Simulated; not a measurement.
# A two-dimensional sheet of AsP of the honeycomb type: a line through a two-coordinate scan

Aim: follow the energy of a two-dimensional sheet of AsP of the honeycomb type (2 atoms in the cell) along one coordinate, buckling: height of P1 above As2, with the other held at lattice constant a of the sheet (both vectors scaled alike) = 3.169 Å.

Method: DFT PBE+D3(BJ), scalar-relativistic, plane waves, PAW.

### Step 1. The system as given

The structure is hexagonal, space group P-6m2 (No. 187). The conventional cell has a = 3.169 Å, b = 3.169 Å, c = 28.000 Å, α = 90.00°, β = 90.00°, γ = 120.00°. Around P (site symmetry -6m2) lie 3 As at 1.83 Å. As (site symmetry -6m2) is surrounded by 3 P at 1.83 Å.

Structure file:

```xyz
2
Lattice="3.1690 0.0000 0.0000 -1.5845 2.7444 0.0000 0.0000 0.0000 28.0000" Properties=species:S:1:pos:R:3 pbc="T T T"
P     0.0000    1.8296   14.0000
As    1.5845    0.9148   14.0000
```


### Step 2. What is varied

Atoms count from 1 in the order of the input.

The lattice constant and the buckling of a sheet are varied, nothing relaxed.

First coordinate, lattice constant a of the sheet (both vectors scaled alike): 8 values from 3.081 to 3.698 Å. Second coordinate, buckling: height of P1 above As2: 8 values from 0.000 to 1.986 Å.

Nothing else is relaxed. Points are written as (first, second).

### Step 3. The run at (3.169 Å, 0.000 Å)

Along c the cell is not periodic, so the sheet has no images above or below.

input.yaml reads:

```yaml
crystal:
  lattice:
    - [3.169, 0.0, 0.0]
    - [-1.5845, 2.7444345046, 0.0]
    - [0.0, 0.0, 28.0]
  atoms:
    - { symbol: P, position: [0.3333333333, 0.6666666667, 0.5] }
    - { symbol: As, position: [0.6666666667, 0.3333333333, 0.5] }
  periodic: [true, true, false]
basis:
  ecutwfc: 420
kpoints:
  mp_grid: { grid: [9, 9, 1] }
hamiltonian:
  xc: pbe
  dispersion: d3bj
scf:
  occupations: { method: gaussian, width: 0.02 }
output:
  forces: true
  stress: true
  eigenvalues: true
```

The run is started by

```console
> dft run input.yaml --threads 1 --pin off --max-ram 3072MiB --backend cpu --events-out ev --progress --plain --runs-dir out
```

What it wrote, cut to the lines that bear on the results:

```text
Warning: RAYON_NUM_THREADS=1 ignored (pool sized by the plan → 1); use --threads N
[...]
Pseudopotentials: kind: paw
Pseudopotential: P, paw, valence charge 5, recommended cutoff 420 eV (normal), P.paw
Pseudopotential: As, paw, valence charge 15, recommended cutoff 420 eV (normal), As.paw
Functional definition: PBE
[...]
Crystal: 2 atoms, lattice volume = 243.519 Å³
Basis set: ecut = 420 eV, 4725 PW (Γ), exchange–correlation on 48×48×384 points (8 copies of the dense FFT grid, shifted against one another)
Bands: 14, of which v1, the nominal top of the filled ones, is band 10 counted from 1 (9 counted from 0)
Symmetry: 12 space group operations
Space group: P-6m2 (ITA 187), of the structure as read, at distance tolerance 6.2e-5 Å
k-points: 12 of 81 (time reversal used)
[...]
SCF iter   1: F=—  HF=-5603.197386 eV  |F-HF|=—  |Δ(HF+E_count)|=         —  Δρ=2.74e-3  dr2=4.57e-2  ethr=1.77e-3  ⟨swp⟩=15.2  Hψ=1825  notcnv=0
[...]
SCF iter   8: F=-5603.180803 eV  HF=-5603.180803 eV  |F-HF|=9.96e-8  |Δ(HF+E_count)|=   3.45e-7  Δρ=1.96e-6  dr2=6.11e-9  ethr=5.00e-10  ⟨swp⟩=15.2  Hψ=1181  notcnv=0
[...]
SCF converged after 8 iterations
Free energy (F): -5603.180803 eV
[...]
E sigma→0 (E₀):  -5603.180541 eV
Entropy (-TS):   -0.000523 eV (-0.262 meV/atom)
Fermi energy:    -2.792716 eV
[...]
--- Forces (eV/Å), atoms counted from 1 ---
  atom   1  P      0.00000000     0.00000000    -0.00000000
  atom   2  As    -0.00000000    -0.00000000     0.00000000
[...]
--- 2D stress c σ (N/m, compression-positive) ---
       70.784219       0.000000       0.000000
        0.000000      70.784219       0.000000
        0.000000       0.000000       0.000000
  P = ½ c Tr σ = 70.7842 N/m
--- Band table (eV; the first three rows and the last of 12) ---
  k-point 0: bands = ["-40.8510", "-40.8510", "-40.5713", "-40.5189", "-40.5189", "-23.0693", "-11.2445", "-8.5381", "-8.5381", "-2.2680", "-2.2680", "-1.9961 (-1.9961°)", "-0.9154", "-0.3148"]
[...]
  ° read free of the cell's end (the report's vacuum.weakly_bound_levels)
```

It took 3.4 s on 1 thread of Intel Xeon Platinum 8559C (Emerald Rapids), shared host; peak memory 0.44 GiB.

This gives work function 2.79 eV.

### Step 4. Point (3.169 Å, 0.284 Å)

input.yaml, as its differences from that of step 3:

```diff
@@ -6,4 +6,4 @@
   atoms:
-    - { symbol: P, position: [0.3333333333, 0.6666666667, 0.5] }
-    - { symbol: As, position: [0.6666666667, 0.3333333333, 0.5] }
+    - { symbol: P, position: [0.3333333333, 0.6666666667, 0.5050714286] }
+    - { symbol: As, position: [0.6666666667, 0.3333333333, 0.4949285714] }
   periodic: [true, true, false]
```

The run is started by

```console
> dft run input.yaml --threads 1 --pin off --max-ram 3072MiB --backend cpu --events-out ev --progress --plain --runs-dir out
```

What it wrote, cut to the lines that bear on the results:

```text
Warning: RAYON_NUM_THREADS=1 ignored (pool sized by the plan → 1); use --threads N
[...]
[... 4 set-up lines as earlier in the session ...]
[...]
Crystal: 2 atoms, lattice volume = 243.519 Å³
Basis set: ecut = 420 eV, 4725 PW (Γ), exchange–correlation on 48×48×384 points (8 copies of the dense FFT grid, shifted against one another)
Bands: 14, of which v1, the nominal top of the filled ones, is band 10 counted from 1 (9 counted from 0)
Symmetry: 6 space group operations
Space group: P3m1 (ITA 156), of the structure as read, at distance tolerance 6.2e-5 Å
k-points: 12 of 81 (time reversal used)
[...]
SCF converged after 13 iterations
an eigenvalue changed by more than its tolerance at an iteration that met the thresholds in force, so the SCF went on 2 times, its first undamped step at iteration 12: the last check found none over its tolerance
Free energy (F): -5604.002394 eV
[...]
E sigma→0 (E₀):  -5604.001412 eV
Entropy (-TS):   -0.001963 eV (-0.981 meV/atom)
Fermi energy:    -3.116234 eV
[...]
--- Forces (eV/Å), atoms counted from 1 ---
  atom   1  P      0.00000000     0.00000000     5.67229129
  atom   2  As    -0.00000000    -0.00000000    -5.67234248
[...]
--- 2D stress c σ (N/m, compression-positive) ---
       64.055189       0.000000       0.000000
        0.000000      64.055189       0.000000
        0.000000       0.000000       0.000000
  P = ½ c Tr σ = 64.0552 N/m
--- Band table (eV; the first three rows and the last of 12) ---
  k-point 0: bands = ["-40.9000", "-40.9000", "-40.6275", "-40.5974", "-40.5974", "-23.0911", "-11.3451", "-8.4311", "-8.4311", "-2.4525", "-2.2906", "-2.2906", "-1.1979", "-0.3336"]
[...]
  ° read free of the cell's end (the report's vacuum.weakly_bound_levels)
```

It took 4.7 s on 1 thread of Intel Xeon Platinum 8559C (Emerald Rapids), shared host; peak memory 0.45 GiB.

From the log: work function 3.22 eV (top face), 3.01 eV (bottom face).

### Step 5. Point (3.169 Å, 0.567 Å)

input.yaml, as its differences from that of step 4:

```diff
@@ -6,4 +6,4 @@
   atoms:
-    - { symbol: P, position: [0.3333333333, 0.6666666667, 0.5050714286] }
-    - { symbol: As, position: [0.6666666667, 0.3333333333, 0.4949285714] }
+    - { symbol: P, position: [0.3333333333, 0.6666666667, 0.510125] }
+    - { symbol: As, position: [0.6666666667, 0.3333333333, 0.489875] }
   periodic: [true, true, false]
```

The run is started by

```console
> dft run input.yaml --threads 1 --pin off --max-ram 3072MiB --backend cpu --events-out ev --progress --plain --runs-dir out
```

What it wrote, cut to the lines that bear on the results:

```text
[...]
SCF converged after 8 iterations
Free energy (F): -5606.147701 eV
[...]
E sigma→0 (E₀):  -5606.147695 eV
Entropy (-TS):   -0.000012 eV (-0.006 meV/atom)
Fermi energy:    -3.805134 eV
[...]
--- Forces (eV/Å), atoms counted from 1 ---
  atom   1  P      0.00000000     0.00000000     9.52981192
  atom   2  As    -0.00000000    -0.00000000    -9.52983272
[...]
--- 2D stress c σ (N/m, compression-positive) ---
       47.436697       0.000000       0.000000
        0.000000      47.436697       0.000000
        0.000000       0.000000       0.000000
  P = ½ c Tr σ = 47.4367 N/m
--- Band table (eV; the first three rows and the last of 12) ---
  k-point 0: bands = ["-41.3991", "-41.3991", "-41.1575", "-41.1575", "-41.1422", "-23.4748", "-11.9403", "-8.4826", "-8.4826", "-3.8567", "-2.6964", "-2.6964", "-2.0891", "-0.5875"]
[...]
  ° read free of the cell's end (the report's vacuum.weakly_bound_levels)
```

Run time: 3.3 s. Hardware: 1 thread of Intel Xeon Platinum 8559C (Emerald Rapids), shared host; peak memory 0.44 GiB.

From the log: work function 3.92 eV (top face), 3.69 eV (bottom face).

### Step 6. Point (3.169 Å, 0.851 Å)

input.yaml, as its differences from that of step 5:

```diff
@@ -6,4 +6,4 @@
   atoms:
-    - { symbol: P, position: [0.3333333333, 0.6666666667, 0.510125] }
-    - { symbol: As, position: [0.6666666667, 0.3333333333, 0.489875] }
+    - { symbol: P, position: [0.3333333333, 0.6666666667, 0.5151964286] }
+    - { symbol: As, position: [0.6666666667, 0.3333333333, 0.4848035714] }
   periodic: [true, true, false]
```

The run is started by

```console
> dft run input.yaml --threads 1 --pin off --max-ram 3072MiB --backend cpu --events-out ev --progress --plain --runs-dir out
```

What it wrote, cut to the lines that bear on the results:

```text
Warning: RAYON_NUM_THREADS=1 ignored (pool sized by the plan → 1); use --threads N
[...]
[... 4 set-up lines as earlier in the session ...]
[...]
Crystal: 2 atoms, lattice volume = 243.519 Å³
Basis set: ecut = 420 eV, 4725 PW (Γ), exchange–correlation on 48×48×384 points (8 copies of the dense FFT grid, shifted against one another)
Bands: 14, of which v1, the nominal top of the filled ones, is band 10 counted from 1 (9 counted from 0)
[... 2 set-up lines as earlier in the session ...]
k-points: 12 of 81 (time reversal used)
[...]
SCF iter   1: F=—  HF=-5608.932047 eV  |F-HF|=—  |Δ(HF+E_count)|=         —  Δρ=2.14e-3  dr2=1.72e-2  ethr=1.77e-3  ⟨swp⟩=13.9  Hψ=1784  notcnv=0
[...]
SCF iter  10: F=-5608.929039 eV  HF=-5608.929039 eV  |F-HF|=1.72e-7  |Δ(HF+E_count)|=   4.05e-7  Δρ=3.57e-6  dr2=4.35e-8  ethr=5.00e-10  ⟨swp⟩=9.2  Hψ=1223  notcnv=0
[...]
SCF converged after 10 iterations
Free energy (F): -5608.929039 eV
[...]
E sigma→0 (E₀):  -5608.928515 eV
Entropy (-TS):   -0.001048 eV (-0.524 meV/atom)
Fermi energy:    -5.232471 eV
[...]
--- Forces (eV/Å), atoms counted from 1 ---
  atom   1  P      0.00000000    -0.00000000     9.34114166
  atom   2  As    -0.00000000    -0.00000000    -9.34113944
[...]
--- 2D stress c σ (N/m, compression-positive) ---
       27.921045       0.000000       0.000000
        0.000000      27.921045       0.000000
        0.000000       0.000000       0.000000
  P = ½ c Tr σ = 27.9210 N/m
--- Band table (eV; the first three rows and the last of 12) ---
  k-point 0: bands = ["-41.7699", "-41.7699", "-41.6112", "-41.6112", "-41.5749", "-23.4837", "-12.7291", "-8.0574", "-8.0574", "-5.5627", "-2.8060", "-2.8060", "-2.6169", "-0.8305"]
[...]
  ° read free of the cell's end (the report's vacuum.weakly_bound_levels)
```

It took 3.4 s on 1 thread of Intel Xeon Platinum 8559C (Emerald Rapids), shared host; peak memory 0.43 GiB.

This gives work function 5.36 eV (top face), 5.10 eV (bottom face).

### Step 7. Point (3.169 Å, 1.135 Å)

input.yaml, as its differences from that of step 6:

```diff
@@ -6,4 +6,4 @@
   atoms:
-    - { symbol: P, position: [0.3333333333, 0.6666666667, 0.5151964286] }
-    - { symbol: As, position: [0.6666666667, 0.3333333333, 0.4848035714] }
+    - { symbol: P, position: [0.3333333333, 0.6666666667, 0.5202678571] }
+    - { symbol: As, position: [0.6666666667, 0.3333333333, 0.4797321429] }
   periodic: [true, true, false]
```

The run is started by

```console
> dft run input.yaml --threads 1 --pin off --max-ram 3072MiB --backend cpu --events-out ev --progress --plain --runs-dir out
```

What it wrote, cut to the lines that bear on the results:

```text
[...]
SCF converged after 8 iterations
Free energy (F): -5611.168188 eV
[...]
E sigma→0 (E₀):  -5611.168188 eV
Fermi energy:    -5.127708 eV
[...]
--- Forces (eV/Å), atoms counted from 1 ---
  atom   1  P      0.00000000    -0.00000000     5.17395212
  atom   2  As    -0.00000000     0.00000000    -5.17395969
[...]
--- 2D stress c σ (N/m, compression-positive) ---
       14.044364       0.000000       0.000000
        0.000000      14.044364       0.000000
        0.000000       0.000000       0.000000
  P = ½ c Tr σ = 14.0444 N/m
--- Band table (eV; the first three rows and the last of 12) ---
  k-point 0: bands = ["-41.2437", "-41.2437", "-41.1469", "-41.1469", "-41.1181", "-22.2059", "-13.0254", "-6.5492", "-6.3765", "-6.3765", "-1.8449 (-1.8449°)", "-1.8449 (-1.8449°)", "-1.7303", "-0.9609"]
[...]
  ° read free of the cell's end (the report's vacuum.weakly_bound_levels)
```

Wall time 3.3 s (1 thread of Intel Xeon Platinum 8559C (Emerald Rapids), shared host); peak memory 0.44 GiB.

From the log: gap on the mesh 1.67 eV; ionisation potential 6.17 eV (top face), 5.76 eV (bottom face); electron affinity 4.49 eV (top face), 4.09 eV (bottom face).

### Step 8. Grid point (3.169 Å, 1.418 Å)

input.yaml, as its differences from that of step 7:

```diff
@@ -6,4 +6,4 @@
   atoms:
-    - { symbol: P, position: [0.3333333333, 0.6666666667, 0.5202678571] }
-    - { symbol: As, position: [0.6666666667, 0.3333333333, 0.4797321429] }
+    - { symbol: P, position: [0.3333333333, 0.6666666667, 0.5253214286] }
+    - { symbol: As, position: [0.6666666667, 0.3333333333, 0.4746785714] }
   periodic: [true, true, false]
```

The run is started by

```console
> dft run input.yaml --threads 1 --pin off --max-ram 3072MiB --backend cpu --events-out ev --progress --plain --runs-dir out
```

What it wrote, cut to the lines that bear on the results:

```text
[...]
SCF converged after 9 iterations
Free energy (F): -5611.806313 eV
[...]
E sigma→0 (E₀):  -5611.806223 eV
Entropy (-TS):   -0.000179 eV (-0.090 meV/atom)
Fermi energy:    -4.177682 eV
[...]
--- Forces (eV/Å), atoms counted from 1 ---
  atom   1  P     -0.00000000    -0.00000000    -0.44019227
  atom   2  As     0.00000000     0.00000000     0.44017228
[...]
--- 2D stress c σ (N/m, compression-positive) ---
        7.494866       0.000000       0.000000
        0.000000       7.494866       0.000000
        0.000000       0.000000       0.000000
  P = ½ c Tr σ = 7.4949 N/m
--- Band table (eV; the first three rows and the last of 12) ---
  k-point 0: bands = ["-40.4513", "-40.4513", "-40.3965", "-40.3965", "-40.3857", "-20.2800", "-13.1640", "-7.0134", "-4.1990", "-4.1990", "-1.2793 (-1.2795°)", "-0.5774", "-0.5774", "-0.2407"]
[...]
  ° read free of the cell's end (the report's vacuum.weakly_bound_levels)
```

Wall time 3.2 s (1 thread of Intel Xeon Platinum 8559C (Emerald Rapids), shared host); peak memory 0.44 GiB.

From the log: work function 4.43 eV (top face), 3.93 eV (bottom face); gap on the mesh 0.04 eV, too small against the smearing to count.

### Step 9. The run at (3.169 Å, 1.702 Å)

input.yaml, as its differences from that of step 8:

```diff
@@ -6,4 +6,4 @@
   atoms:
-    - { symbol: P, position: [0.3333333333, 0.6666666667, 0.5253214286] }
-    - { symbol: As, position: [0.6666666667, 0.3333333333, 0.4746785714] }
+    - { symbol: P, position: [0.3333333333, 0.6666666667, 0.5303928571] }
+    - { symbol: As, position: [0.6666666667, 0.3333333333, 0.4696071429] }
   periodic: [true, true, false]
```

The run is started by

```console
> dft run input.yaml --threads 1 --pin off --max-ram 3072MiB --backend cpu --events-out ev --progress --plain --runs-dir out
```

What it wrote, cut to the lines that bear on the results:

```text
Warning: RAYON_NUM_THREADS=1 ignored (pool sized by the plan → 1); use --threads N
[...]
[... 4 set-up lines as earlier in the session ...]
[...]
Crystal: 2 atoms, lattice volume = 243.519 Å³
Basis set: ecut = 420 eV, 4725 PW (Γ), exchange–correlation on 48×48×384 points (8 copies of the dense FFT grid, shifted against one another)
Bands: 14, of which v1, the nominal top of the filled ones, is band 10 counted from 1 (9 counted from 0)
[... 2 set-up lines as earlier in the session ...]
k-points: 12 of 81 (time reversal used)
[...]
SCF iter   1: F=—  HF=-5611.319203 eV  |F-HF|=—  |Δ(HF+E_count)|=         —  Δρ=2.38e-3  dr2=1.31e-1  ethr=1.77e-3  ⟨swp⟩=12.3  Hψ=1569  notcnv=0
[...]
SCF iter   7: F=-5611.309175 eV  HF=-5611.309175 eV  |F-HF|=3.24e-8  |Δ(HF+E_count)|=   2.66e-8  Δρ=2.97e-6  dr2=3.52e-8  ethr=5.00e-10  ⟨swp⟩=11.2  Hψ=1000  notcnv=0
[...]
SCF converged after 7 iterations
Free energy (F): -5611.309175 eV
[...]
E sigma→0 (E₀):  -5611.309074 eV
Entropy (-TS):   -0.000203 eV (-0.102 meV/atom)
Fermi energy:    -4.006605 eV
[...]
--- Forces (eV/Å), atoms counted from 1 ---
  atom   1  P     -0.00000000    -0.00000000    -2.85475757
  atom   2  As     0.00000000     0.00000000     2.85471281
[...]
--- 2D stress c σ (N/m, compression-positive) ---
        2.736544       0.000000       0.000000
       -0.000000       2.736544       0.000000
        0.000000       0.000000       0.000000
  P = ½ c Tr σ = 2.7365 N/m
--- Band table (eV; the first three rows and the last of 12) ---
  k-point 0: bands = ["-40.2686", "-40.2686", "-40.2399", "-40.2377", "-40.2377", "-18.9330", "-13.6280", "-7.4734", "-2.7852", "-2.7852", "-1.7759 (-1.7759°)", "-0.3322", "-0.0980", "-0.0980"]
[...]
  ° read free of the cell's end (the report's vacuum.weakly_bound_levels)
```

Run time: 2.8 s. Hardware: 1 thread of Intel Xeon Platinum 8559C (Emerald Rapids), shared host; peak memory 0.44 GiB.

This gives work function 4.26 eV (top face), 3.75 eV (bottom face).

### Step 10. Point (3.169 Å, 1.986 Å)

input.yaml, as its differences from that of step 9:

```diff
@@ -6,4 +6,4 @@
   atoms:
-    - { symbol: P, position: [0.3333333333, 0.6666666667, 0.5303928571] }
-    - { symbol: As, position: [0.6666666667, 0.3333333333, 0.4696071429] }
+    - { symbol: P, position: [0.3333333333, 0.6666666667, 0.5354642857] }
+    - { symbol: As, position: [0.6666666667, 0.3333333333, 0.4645357143] }
   periodic: [true, true, false]
```

The run is started by

```console
> dft run input.yaml --threads 1 --pin off --max-ram 3072MiB --backend cpu --events-out ev --progress --plain --runs-dir out
```

What it wrote, cut to the lines that bear on the results:

```text
[...]
SCF converged after 10 iterations
Free energy (F): -5610.665256 eV
[...]
E sigma→0 (E₀):  -5610.664420 eV
Entropy (-TS):   -0.001672 eV (-0.836 meV/atom)
Fermi energy:    -4.535294 eV
[...]
--- Forces (eV/Å), atoms counted from 1 ---
  atom   1  P     -0.00000000    -0.00000000    -1.61023028
  atom   2  As     0.00000000     0.00000000     1.61022724
[...]
--- 2D stress c σ (N/m, compression-positive) ---
       -5.269239      -0.000000       0.000000
       -0.000000      -5.269239      -0.000000
        0.000000       0.000000       0.000000
  P = ½ c Tr σ = -5.2692 N/m
--- Band table (eV; the first three rows and the last of 12) ---
  k-point 0: bands = ["-40.6917", "-40.6917", "-40.6654", "-40.6614", "-40.6614", "-18.3829", "-14.4167", "-8.0304", "-2.7319", "-2.3072", "-2.3072", "-0.4470", "-0.3611", "-0.3611"]
[...]
  ° read free of the cell's end (the report's vacuum.weakly_bound_levels)
```

Run time: 3.1 s. Hardware: 1 thread of Intel Xeon Platinum 8559C (Emerald Rapids), shared host; peak memory 0.45 GiB.

This gives work function 4.81 eV (top face), 4.26 eV (bottom face).

### Step 11. What came out

| buckling: height of P1 above As2 (Å) | step | energy (meV/atom) | slope (meV/atom per Å) | band gap on the k-mesh (eV) |
| --- | --- | --- | --- | --- |
| 0.000 | 3 | 4313 | 0 | 0.00 |
| 0.284 | 4 | 3902 | −2836 | 0.00 |
| 0.567 | 5 | 2829 | −4765 | 0.00 |
| 0.851 | 6 | 1439 | −4671 | 0.00 |
| 1.135 | 7 | 319 | −2587 | 1.67 |
| 1.418 | 8 | 0 | 220 | 0.04 |
| 1.702 | 9 | 249 | 1427 | 0.00 |
| 1.986 | 10 | 571 | 805 | 0.00 |

Energies count from the lowest point of the line. Slopes come from the forces and the stress, not from differences of energies.

Along the line the energy is lowest at 1.418 Å. Energies and slopes round the minimum, fitted together, put the minimum at 1.3887 Å, with a curvature of about 8100 meV/atom per Å². The well is lopsided: two grid steps out, the energy rises by 1439 meV/atom towards smaller values and 571 meV/atom towards larger ones. The highest point, at 0.000 Å, lies 4313 meV/atom above the lowest. The gap on the mesh closes on part of the line. This is one cut through a surface in two coordinates; the map's lowest point lies off it. The gap on the mesh closes on part of the grid.
